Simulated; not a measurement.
# WS: density of states with PBE

The system is WS.

```
CELL_PARAMETERS angstrom
3.44485 0.00000 0.00000
0.00000 3.44485 0.00000
0.00000 0.00000 3.44485
ATOMIC_POSITIONS crystal
W 0.50000 0.50000 0.50000
S 0.00000 0.00000 0.00000
```

The cell was built by a generator and needn't be a form met in nature.

```
Program             : unnamed code
Task                : density of states
Functional          : PBE
Potentials or basis : all-electron PAW datasets made for the crystal
Cutoff              : 300 eV (chosen from the basis error)
k mesh              : 8 × 8 × 8
Occupations         : fermi-dirac, width 0.05 eV
Spin                : no spin polarisation
```

* Pressure: -35.5 GPa
* Band gap on the k mesh: none (metal or under the smearing width)

Levels at points of the mesh, in eV from the Fermi level:
```
              k point  band 2  band 3  band 4  band 5  band 6  band 7  band 8  band 9
   (0.00, 0.00, 0.00)   -2.45   -2.45   -2.35   -2.35   -2.35   -0.93    0.67    0.67
  (0.00, 0.00, -0.50)   -7.25   -3.18   -3.18   -1.83    0.93    1.33    2.29    2.29
 (0.00, -0.50, -0.50)   -5.07   -5.07   -2.82   -1.48   -0.48   -0.48   -0.33    1.82
(-0.50, -0.50, -0.50)   -5.72   -5.72   -5.72    1.90    1.90    2.36    2.36    2.36
```

States per cell in windows of 0.5 eV (zero at the Fermi level; states under -8 eV left out):
```csv
from (eV),total
-8.0,0.00
-7.5,0.02
-7.0,0.19
-6.5,0.39
-6.0,1.00
-5.5,0.73
-5.0,0.68
-4.5,0.68
-4.0,0.69
-3.5,0.95
-3.0,0.63
-2.5,0.19
-2.0,1.14
-1.5,0.58
-1.0,0.41
-0.5,1.91
0.0,1.54
0.5,0.99
1.0,1.37
1.5,1.48
2.0,0.53
2.5,0.83
3.0,0.96
3.5,0.11
4.0,0.04
4.5,0.08
5.0,0.17
5.5,0.34
6.0,0.48
6.5,0.44
7.0,0.24
7.5,0.16
```

Wall time 7 s on 1 thread of Arm Neoverse V2 (shared host), peak memory 0.5 GiB.

Caveat: the pressure on the cell as given is tens of GPa; the program warned that the printed levels may be off, so bands, gaps and densities of states are rough; the density of states is complete only up to the lowest level of the last band computed. The run has no spin-orbit coupling, so splittings on W are missing.
